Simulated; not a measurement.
# Si3C2: from a guess to a relaxed structure, part 3 of 3

Aim: relax a trial structure of Si3C2 and see where it ends.

DFT PBE, scalar-relativistic, plane waves, PAW. Earlier steps stand in the parts before.

**6. Spin check on a coarse mesh**

File input.yaml:

```yaml
crystal:
  lattice:
    - [6.5905861315, 0.0, 0.0]
    - [-3.2952930657, 5.7076150157, 0.0]
    - [0.0, 0.0, 2.4120444465]
  atoms:
    - { symbol: Si, position: [0.5, 0.0, 0.5] }
    - { symbol: Si, position: [0.0, 0.5, 0.5] }
    - { symbol: Si, position: [0.5, 0.5, 0.5] }
    - { symbol: C, position: [0.3333333333, 0.6666666667, 0.5], spin: 1.0 }
    - { symbol: C, position: [0.6666666667, 0.3333333333, 0.5], spin: 1.0 }
basis:
  ecutwfc: 420
kpoints:
  mp_grid: { grid: [3, 3, 8] }
hamiltonian:
  xc: pbe
scf:
  occupations: { method: gaussian, width: 0.1 }
  lower_state_search: "off"
output:
  forces: true
  stress: true
  eigenvalues: true
  populations: true
magnetization:
  spin_polarized: true
```

Started as:

```console
$ dft run input.yaml --threads 1 --pin off --max-ram 2560MiB --backend cpu --events-out ev --progress --plain --runs-dir out
```

The program printed, cut to the lines that bear on the results:

```text
[...]
SCF converged after 16 iterations
Magnetization: -0.0000 μB (10.0000 up, 10.0000 down)
Absolute magnetization: 0.0000 μB (∫|ρ↑−ρ↓|, with the PAW one-centre terms)
Spin contamination: 0.0000 ħ² per cell (⟨S²⟩ above its minimum at these occupations)
[...]
  k-point 0 ↑: bands = ["-9.7828", "-8.0419", "-5.1407", "-5.1407", "-1.2410", "-1.2410", "1.2005", "3.9091", "3.9091", "5.7080", "5.7080", "6.3385", "7.9936", "8.3981", "8.6625", "11.3720"]
[...]
--- Löwdin populations: 5 sites ---
  site symbol       q [e]    m [muB]
     0     Si      3.4808    -0.0000
     1     Si      3.4808    -0.0000
     2     Si      3.4808    -0.0000
     3      C      4.6433    -0.0000
     4      C      4.6433    -0.0000
  spilling = 0.013555 (of n_electrons = 20.000000)
```

It took 11 s on 1 thread of Arm Neoverse N1, shared host; peak memory 0.33 GiB.

Site by site:

```csv
atom,Löwdin electrons
Si1,3.48
Si2,3.48
Si3,3.48
C4,4.64
C5,4.64
```

The Löwdin counts miss 0.27 of the 20 electrons, which the atomic orbitals do not span, so they are no charges.

The same cell is solved with trial moments on C. The largest site moment that stays is 0.00 μB and the cell's total 0.00 μB. The workflow keeps spin only above 0.25 μB on a site, so the next run goes without spin.

**7. Final relaxation**

The end of the coarse run is made exact in the group found at a tolerance of 0.06 Å and reduced to its primitive cell.

File input.yaml:

```yaml
crystal:
  lattice:
    - [6.5905861315, 0.0, 0.0]
    - [-3.2952930657, 5.7076150157, 0.0]
    - [0.0, 0.0, 2.4120444465]
  atoms:
    - { symbol: Si, position: [0.5, 0.0, 0.5] }
    - { symbol: Si, position: [0.0, 0.5, 0.5] }
    - { symbol: Si, position: [0.5, 0.5, 0.5] }
    - { symbol: C, position: [0.3333333333, 0.6666666667, 0.5] }
    - { symbol: C, position: [0.6666666667, 0.3333333333, 0.5] }
basis:
  ecutwfc: 420
kpoints:
  mp_grid: { grid: [6, 6, 16] }
hamiltonian:
  xc: pbe
scf:
  occupations: { method: gaussian, width: 0.1 }
output:
  forces: true
  stress: true
  eigenvalues: true
  write_density: true
  write_potential: true
  elf: true
  volumetric_format: npy
relax:
  adjacent_minimum: "off"
  f_tol: 0.01
  max_steps: 80
  cell: { stress_tol: 0.05 }
```

Started as:

```console
$ dft run input.yaml --threads 1 --pin off --max-ram 2560MiB --backend cpu --events-out ev --progress --plain --runs-dir out
```

The program printed:

```text
Warning: RAYON_NUM_THREADS=1 ignored (pool sized by the plan → 1); use --threads N
[... 9 set-up lines as earlier in the session ...]
Crystal: 5 atoms, lattice volume = 90.733 Å³
Basis set: ecut = 420 eV, 1761 PW (Γ), exchange–correlation on 90×90×36 points (8 copies of the dense FFT grid, shifted against one another)
Bands: 15, of which v1, the nominal top of the filled ones, is band 10 counted from 1 (9 counted from 0)
[... 1 set-up line as earlier in the session ...]
Space group: P6/mmm (ITA 191), of the structure as read, at distance tolerance 4.5e-5 Å
k-points: 63 of 576
[... 8 set-up lines as earlier in the session ...]
SCF iter   1: F=—  HF=-2402.303671 eV  |F-HF|=—  |Δ(HF+E_count)|=         —  Δρ=6.43e-3  dr2=5.57e-2  ethr=1.77e-3  ⟨swp⟩=6.7  Hψ=6373  notcnv=0
preconditioner: auto → LDOS  [metal: Δε(μ)=0.056 eV  Ē_g=8.221 eV  σ=0.100 eV  W_gap=0.30  n_scr=12 (ndim 8)  ℏωp=17.4 eV  f_vac=0.096  D(μ)=1.57/eV (n_scr^D=6)  β→1.0]
SCF iter   2: F=—  HF=-2402.296504 eV  |F-HF|=—  |Δ(HF+E_count)|=   7.17e-3  Δρ=2.45e-3  dr2=3.97e-3  ethr=2.79e-4  ⟨swp⟩=2.4  Hψ=2158  notcnv=0  defer=13
SCF iter   3: F=—  HF=-2402.296666 eV  |F-HF|=—  |Δ(HF+E_count)|=   1.62e-4  Δρ=6.90e-4  dr2=6.39e-4  ethr=1.99e-5  ⟨swp⟩=2.3  Hψ=1597  notcnv=0  defer=13
SCF iter   4: F=—  HF=-2402.296629 eV  |F-HF|=—  |Δ(HF+E_count)|=   3.69e-5  Δρ=2.01e-4  dr2=6.01e-5  ethr=3.20e-6  ⟨swp⟩=2.4  Hψ=1513  notcnv=0  defer=13
SCF iter   5: F=—  HF=-2402.296657 eV  |F-HF|=—  |Δ(HF+E_count)|=   2.79e-5  Δρ=3.57e-5  dr2=2.07e-6  ethr=3.01e-7  ⟨swp⟩=2.9  Hψ=1572  notcnv=0  defer=13
SCF iter   6: F=-2402.296657 eV  HF=-2402.296657 eV  |F-HF|=1.73e-9  |Δ(HF+E_count)|=   3.98e-8  Δρ=4.48e-6  dr2=2.26e-8  ethr=5.00e-10  ⟨swp⟩=10.1  Hψ=8167  notcnv=0
SCF 1 converged in 6 iterations: F = -2402.296657 eV  dr2 = 2.26e-8
relax step   1: F+E_penalty+E_count = -2402.29665697 eV  Δ(F+E_penalty+E_count) = +0.000e0 eV  max|allowed force component| = 1.480e-16 eV/Å  Δτ_max = 0.0000 Å  P = +0.348 GPa  Ω = 90.733 Å³  (6 SCF iters, dr2 threshold 1.00e-7 eV, accepted)
Crystal: 5 atoms, lattice volume = 90.334 Å³
Basis set: ecut = 420 eV, 1771 PW (Γ), exchange–correlation on 90×90×36 points (8 copies of the dense FFT grid, shifted against one another)
[... 2 set-up lines as earlier in the session ...]
iter 1 solved again at ethr=1.30e-5 eV; its pass at ethr=3.10e-3 eV (dr2=2.60e-3 eV) is discarded
SCF iter   1: F=—  HF=-2402.329000 eV  |F-HF|=—  |Δ(HF+E_count)|=         —  Δρ=1.73e-3  dr2=2.76e-3  ethr=1.30e-5  ⟨swp⟩=1.9  Hψ=6966  notcnv=0
preconditioner: auto → LDOS  [metal: Δε(μ)=0.072 eV  Ē_g=8.276 eV  σ=0.100 eV  W_gap=0.37  n_scr=12 (ndim 8)  ℏωp=17.5 eV  f_vac=0.108  D(μ)=1.25/eV (n_scr^D=6)  β→1.0]
SCF iter   2: F=—  HF=-2402.328049 eV  |F-HF|=—  |Δ(HF+E_count)|=   9.51e-4  Δρ=4.79e-4  dr2=1.16e-4  ethr=1.30e-5  ⟨swp⟩=2.2  Hψ=1457  notcnv=0
SCF iter   3: F=—  HF=-2402.328096 eV  |F-HF|=—  |Δ(HF+E_count)|=   4.74e-5  Δρ=9.89e-5  dr2=8.56e-6  ethr=5.78e-7  ⟨swp⟩=2.0  Hψ=1561  notcnv=0
SCF iter   4: F=-2402.328096 eV  HF=-2402.328096 eV  |F-HF|=2.19e-7  |Δ(HF+E_count)|=   1.49e-7  Δρ=2.11e-5  dr2=4.52e-7  ethr=2.50e-9  ⟨swp⟩=9.7  Hψ=8472  notcnv=0
SCF 2 converged in 4 iterations: F = -2402.328096 eV  dr2 = 4.52e-7
relax step   2: F+E_penalty+E_count = -2402.32809604 eV  Δ(F+E_penalty+E_count) = -3.144e-2 eV  max|allowed force component| = 1.036e-16 eV/Å  Δτ_max = 0.0000 Å  P = +0.753 GPa  Ω = 90.334 Å³  energy of the carried Pulay correction = +2.275e-4 eV  (4 SCF iters, dr2 threshold 5.00e-7 eV, accepted)
Crystal: 5 atoms, lattice volume = 90.926 Å³
iter 1 solved again at ethr=1.23e-5 eV; its pass at ethr=3.10e-3 eV (dr2=2.46e-3 eV) is discarded
SCF iter   1: F=—  HF=-2402.332099 eV  |F-HF|=—  |Δ(HF+E_count)|=         —  Δρ=1.40e-3  dr2=2.69e-3  ethr=1.23e-5  ⟨swp⟩=2.6  Hψ=6243  notcnv=0
preconditioner: auto → LDOS  [metal: Δε(μ)=0.073 eV  Ē_g=8.244 eV  σ=0.100 eV  W_gap=0.38  n_scr=12 (ndim 8)  ℏωp=17.4 eV  f_vac=0.110  D(μ)=1.47/eV (n_scr^D=6)  β→1.0]
SCF iter   2: F=—  HF=-2402.331512 eV  |F-HF|=—  |Δ(HF+E_count)|=   5.88e-4  Δρ=6.56e-4  dr2=3.99e-4  ethr=1.23e-5  ⟨swp⟩=2.0  Hψ=1479  notcnv=0
SCF iter   3: F=—  HF=-2402.331474 eV  |F-HF|=—  |Δ(HF+E_count)|=   3.77e-5  Δρ=6.81e-5  dr2=4.11e-6  ethr=2.00e-6  ⟨swp⟩=2.7  Hψ=1622  notcnv=0
SCF iter   4: F=-2402.331474 eV  HF=-2402.331474 eV  |F-HF|=2.77e-8  |Δ(HF+E_count)|=   5.96e-8  Δρ=8.69e-6  dr2=6.64e-8  ethr=2.50e-9  ⟨swp⟩=12.1  Hψ=8356  notcnv=0
SCF 3 converged in 4 iterations: F = -2402.331474 eV  dr2 = 6.64e-8
relax step   3: F+E_penalty+E_count = -2402.33147421 eV  Δ(F+E_penalty+E_count) = -3.378e-3 eV  max|allowed force component| = 5.921e-16 eV/Å  Δτ_max = 0.0000 Å  P = +0.136 GPa  Ω = 90.926 Å³  energy of the carried Pulay correction = -2.713e-4 eV  (4 SCF iters, dr2 threshold 5.00e-7 eV, accepted)
Crystal: 5 atoms, lattice volume = 91.060 Å³
iter 1 solved again at ethr=2.89e-7 eV; its pass at ethr=3.10e-3 eV (dr2=5.78e-5 eV) is discarded
SCF iter   1: F=—  HF=-2402.331414 eV  |F-HF|=—  |Δ(HF+E_count)|=         —  Δρ=1.83e-4  dr2=5.67e-5  ethr=2.89e-7  ⟨swp⟩=2.1  Hψ=6178  notcnv=0
preconditioner: auto → LDOS  [metal: Δε(μ)=0.072 eV  Ē_g=8.242 eV  σ=0.100 eV  W_gap=0.37  n_scr=12 (ndim 8)  ℏωp=17.4 eV  f_vac=0.110  D(μ)=1.37/eV (n_scr^D=6)  β→1.0]
SCF iter   2: F=—  HF=-2402.331436 eV  |F-HF|=—  |Δ(HF+E_count)|=   2.15e-5  Δρ=9.88e-5  dr2=1.12e-5  ethr=2.83e-7  ⟨swp⟩=2.1  Hψ=1468  notcnv=0
SCF iter   3: F=-2402.331434 eV  HF=-2402.331434 eV  |F-HF|=3.55e-9  |Δ(HF+E_count)|=   1.96e-6  Δρ=7.80e-6  dr2=4.60e-8  ethr=6.36e-10  ⟨swp⟩=8.6  Hψ=7517  notcnv=0
SCF 4 converged in 3 iterations: F = -2402.331434 eV  dr2 = 4.60e-8
relax step   4: F+E_penalty+E_count = -2402.33143380 eV  Δ(F+E_penalty+E_count) = +4.041e-5 eV  max|allowed force component| = 1.628e-16 eV/Å  Δτ_max = 0.0000 Å  P = -0.008 GPa  Ω = 91.060 Å³  energy of the carried Pulay correction = -3.747e-4 eV  (3 SCF iters, dr2 threshold 1.27e-7 eV, accepted)
Basis set: ecut = 420 eV, 1771 PW (Γ), exchange–correlation on 90×90×32 points (8 copies of the dense FFT grid, shifted against one another)
Initial wavefunctions: pseudopotential atomic-orbital guess (no wavefunctions were taken with the density)
iter 1 solved again at ethr=4.51e-7 eV; its pass at ethr=3.10e-3 eV (dr2=9.02e-5 eV) is discarded
SCF iter   1: F=—  HF=-2402.331790 eV  |F-HF|=—  |Δ(HF+E_count)|=         —  Δρ=4.49e-5  dr2=2.04e-7  ethr=4.51e-7  ⟨swp⟩=3.2  Hψ=9084  notcnv=0
preconditioner: auto → LDOS  [metal: Δε(μ)=0.072 eV  Ē_g=8.243 eV  σ=0.100 eV  W_gap=0.37  n_scr=12 (ndim 8)  ℏωp=17.4 eV  f_vac=0.111  D(μ)=1.36/eV (n_scr^D=6)  β→1.0]
SCF iter   2: F=—  HF=-2402.331975 eV  |F-HF|=—  |Δ(HF+E_count)|=   1.85e-4  Δρ=6.35e-6  dr2=2.71e-8  ethr=1.02e-9  ⟨swp⟩=3.1  Hψ=1922  notcnv=0
SCF iter   3: F=—  HF=-2402.331975 eV  |F-HF|=—  |Δ(HF+E_count)|=   1.68e-9  Δρ=1.26e-6  dr2=1.89e-9  ethr=1.36e-10  ⟨swp⟩=2.4  Hψ=1589  notcnv=0
SCF iter   4: F=-2402.331975 eV  HF=-2402.331975 eV  |F-HF|=1.96e-11  |Δ(HF+E_count)|=  2.29e-10  Δρ=2.52e-7  dr2=2.13e-11  ethr=1.00e-12  ⟨swp⟩=6.3  Hψ=6229  notcnv=0
SCF 5 converged in 4 iterations: F = -2402.331975 eV  dr2 = 2.13e-11
relax step   5: F+E_penalty+E_count = -2402.33197457 eV  Δ(F+E_penalty+E_count) = -5.408e-4 eV  max|allowed force component| = 7.401e-17 eV/Å  Δτ_max = 0.0000 Å  P = +0.002 GPa  Ω = 91.060 Å³  stress off target by 2.97e-2 GPa  SCF on the basis re-selected at this cell (its energy is not comparable with the rows above)  (4 SCF iters)
basis re-selected at this cell: Δ(F+E_penalty+E_count) = -5.408e-4 eV, ΔP = +0.010 GPa vs the last step (what re-selecting the basis moved, of the pressure what is left beyond the Pulay correction that the steps carried, after the strain that the cell walked since its last selection, with what the two solves' SCF thresholds leave and, on support functions, any second-order correction that the steps lacked; it is no measure of the basis error at this ecutwfc). The dense FFT grid was sized anew with the basis: this SCF ran on 45×45×16 points, the steps before it on 45×45×18, so part of this shift can come from that change (see relax.cell in the input reference). This SCF's stress stands 2.97e-2 GPa from its target on what of the cell is left free (relax.cell.stress_tol is 5.00e-2 GPa) and its largest allowed force component is 7.40e-17 eV/Å (relax.f_tol is 1.00e-2 eV/Å): within both
SCF converged after 4 iterations
Free energy (F): -2402.331975 eV
Harris-Foulkes:  -2402.331975 eV  (|F-HF|=1.96e-11)
Internal energy: -2402.325193 eV  (E = F + TS)
E sigma→0 (E₀):  -2402.328584 eV
Entropy (-TS):   -0.006781 eV (-1.356 meV/atom)
Fermi energy:    4.938237 eV
--- Per-component energies (eV) ---
  E_band       = -21.089268
  E_kinetic    = 292.346517
  E_local      = -669.990835  (includes V_loc(G=0)·N_el)
  E_nonlocal   = 131.748392
  E_hartree    = 249.581681
  E_xc         = -259.557735
  E_vxc        = -256.484477  (∫ρ·V_xc dr)
  E_paw        = -1734.374296  (= ΣΔE_a)
  E_vpaw       = -17.872240  (= ΣTr[D̂ρ^β])
  E_aug_tail   = 0.000026  (compensation charges beyond the density's cutoff)
  E_ewald      = -412.078942
  E_smearing   = -0.006781  (= −TS)
  E_closure    = -0.000000  (closes the sum)
  Σ components = -2402.331975   (vs F -2402.331975, Δ=0.00e0)
--- Forces (eV/Å), atoms counted from 1 ---
  atom   1  Si     0.00000000     0.00000000     0.00000000
  atom   2  Si     0.00000000    -0.00000000    -0.00000000
  atom   3  Si     0.00000000     0.00000000     0.00000000
  atom   4  C     -0.00000000    -0.00000000     0.00000000
  atom   5  C      0.00000000     0.00000000    -0.00000000
  max |Σ_I F_I| component: 3.70e-17 eV/Å
--- Stress (GPa, compression-positive) ---
        0.017254       0.000000       0.000000
        0.000000       0.017254       0.000000
        0.000000       0.000000      -0.029737
  P = ⅓ Tr σ = 0.0016 GPa (0.016 kbar)
--- Band table (eV; the first three rows and the last of 63) ---
  k-point 0: bands = ["-9.7958", "-8.0913", "-5.2268", "-5.2268", "-1.2641", "-1.2641", "0.9673", "3.7897", "3.7897", "5.5504", "5.5504", "6.1250", "7.9064", "8.7346", "8.9561"]
  k-point 1: bands = ["-9.7101", "-8.0148", "-5.1333", "-5.1333", "-1.1884", "-1.1884", "1.0374", "3.8745", "3.8745", "5.5711", "5.5711", "6.2145", "7.8268", "8.4184", "8.5436"]
  k-point 2: bands = ["-9.4543", "-7.7871", "-4.8540", "-4.8540", "-0.9649", "-0.9649", "1.2367", "4.1277", "4.1277", "5.6083", "5.6083", "6.4822", "6.8505", "7.4688", "8.4522"]
  k-point 62: bands = ["-5.4069", "-5.4069", "-1.2021", "-1.2021", "-0.6282", "0.5561", "0.5561", "1.6646", "1.8550", "4.0852", "4.0852", "7.3770", "8.1364", "8.1364", "9.4647"]
--- Relaxed structure (4 steps of the walk, 4 accepted, 1 SCFs on fresh bases) ---
  F+E_penalty+E_count = -2402.33197457 eV   max|allowed force component| = 7.401e-17 eV/Å   (the final SCF, on the basis selected at the relaxed cell)
  cell:  # Å, volume = 91.0604 Å³
    - [6.651863462199817, -2.913583935496004e-11, 0.0]
    - [-3.3259317310746757, 5.760682740785119, 0.0]
    - [0.0, 0.0, 2.3763613438421443]
  atoms:
    - { symbol: Si, position: [0.4999999999999999, 0.0, 0.49999999999999994] }
    - { symbol: Si, position: [2.7755575615628914e-17, 0.4999999999999999, 0.49999999999999994] }
    - { symbol: Si, position: [0.4999999999999999, 0.4999999999999999, 0.49999999999999994] }
    - { symbol: C, position: [0.3333333333333333, 0.6666666666666666, 0.49999999999999994] }
    - { symbol: C, position: [0.6666666666666666, 0.33333333333333326, 0.49999999999999994] }
```

Wall time 51 s (1 thread of Arm Neoverse N1, shared host); peak memory 0.39 GiB.

Step by step:

| step | energy from step 1 (eV/cell) | largest force component (eV/Å) | pressure (GPa) | volume (Å³) |
| --- | --- | --- | --- | --- |
| 1 | 0.0000 | 0.0000 | 0.35 | 90.73 |
| 2 | -0.0314 | 0.0000 | 0.75 | 90.33 |
| 3 | -0.0348 | 0.0000 | 0.14 | 90.93 |
| 4 | -0.0348 | 0.0000 | -0.01 | 91.06 |
| 5 | -0.0353 | 0.0000 | 0.00 | 91.06 |

Step 1 is the start. Step 5 repeats the geometry before it on a plane-wave basis chosen anew for that cell, so its energy need not be comparable with the rows above.

|  | before | after | change |
| --- | --- | --- | --- |
| a (Å) | 6.591 | 6.652 | +0.9 % |
| b (Å) | 6.591 | 6.652 | +0.9 % |
| c (Å) | 2.412 | 2.376 | -1.5 % |
| volume (Å³/atom) | 18.15 | 18.21 | +0.4 % |
| shortest distance (Å) | 1.903 | 1.920 | +0.9 % |
| space group (0.01 Å) | P6/mmm | P6/mmm | same |

The run keeps the 24 symmetry operations of the start, so it could not have lowered the symmetry.

Density in a lattice plane of the grid's cell (edges 6.65 and 6.65 Å, at 0.500 of the third edge), which holds Si and C.

Ten even steps from ' ' (0.00 e/Å³) to '@' (1.75 e/Å³):
```
                ......    ......                
                ..::::::::....                  
              ..::------::..                    
            ..::--++++==::..                    
          ..::==##%%##==::..                    
      ....::++%%@@@@%%==::....                  
......::--++%%@@@@@@##==::........              
......--==**%%@@%%##++--::........          ....
    ..----==++++====--::    ....................
    ..::::::::::::::..      ..::::::::::::::..  
  ....................    ::--====++++==----..  
......          ........::--++##%%@@%%**==--....
..              ........::==##@@@@@@%%++--::....
                    ....::==%%@@@@%%++::....    
                      ..::==##%%##==::..        
                      ..::==++++--::..          
                      ..::------::..            
                    ....::::::::..              
                  ......    ......              
                  ....      ....                
```
Columns run along the first of these edges and rows up along the second, over one cell in 24 and 20 even steps from the bottom left corner. Atoms in the plane (fractional): Si at (0.50, 0.00), Si at (0.00, 0.50), Si at (0.50, 0.50), C at (0.33, 0.67), C at (0.67, 0.33).

ELF in the same plane.

Values, 12 rows by 12 columns:
```
0.01 0.03 0.11 0.38 0.58 0.41 0.41 0.57 0.38 0.11 0.03 0.01
0.07 0.11 0.15 0.39 0.74 0.87 0.75 0.38 0.15 0.11 0.06 0.03
0.34 0.38 0.39 0.69 0.77 0.79 0.71 0.39 0.38 0.33 0.11 0.11
0.62 0.58 0.74 0.77 0.07 0.79 0.74 0.57 0.62 0.38 0.15 0.38
0.36 0.41 0.87 0.79 0.79 0.87 0.41 0.35 0.57 0.39 0.38 0.57
0.60 0.41 0.75 0.71 0.74 0.41 0.59 0.41 0.74 0.71 0.75 0.41
0.36 0.57 0.38 0.39 0.57 0.35 0.41 0.87 0.79 0.79 0.87 0.41
0.62 0.38 0.15 0.38 0.62 0.57 0.74 0.79 0.07 0.77 0.74 0.58
0.34 0.11 0.11 0.33 0.38 0.39 0.71 0.79 0.77 0.69 0.39 0.38
0.07 0.03 0.06 0.11 0.15 0.38 0.75 0.87 0.74 0.39 0.15 0.11
0.01 0.01 0.03 0.11 0.38 0.57 0.41 0.41 0.58 0.38 0.11 0.03
0.00 0.01 0.07 0.34 0.62 0.36 0.60 0.36 0.62 0.34 0.07 0.01
```
Columns run along the first of these edges and rows up along the second, over one cell in 12 and 12 even steps from the bottom left corner. Atoms in the plane (fractional): Si at (0.50, 0.00), Si at (0.00, 0.50), Si at (0.50, 0.50), C at (0.33, 0.67), C at (0.67, 0.33).

Both are smooth fields of the valence electrons: close to the nuclei they are not physical.

Outside the cores ELF peaks at 0.93 on the Si–Si line, 1.2 Å from Si; 0.89 on the C–Si line, 0.7 Å from C.

**8. Outcome**

This closing draws on all 3 parts. Changes of volume or cell count from the first structure of part 1.

```
                              quantity                                                                       value
symmetry at the end (tolerance 0.05 Å)                                                space group P6/mmm (No. 191)
                     conventional cell  a = 6.652 Å, b = 6.652 Å, c = 2.376 Å, α = 90.00°, β = 90.00°, γ = 120.00°
                                volume                                                               18.21 Å³/atom
              energy over the elements                                                               +1.40 eV/atom
                       gap on the mesh                                                                none (metal)
```

**Reading.** The space group P6/mmm (No. 191) is kept, and the volume per atom grows by 11.6 % from the first guess. With a positive formation energy it can't be a ground state. No finished test with a distortion of lower symmetry is shown, so the end may be a saddle point. Other magnetic orders were not searched.
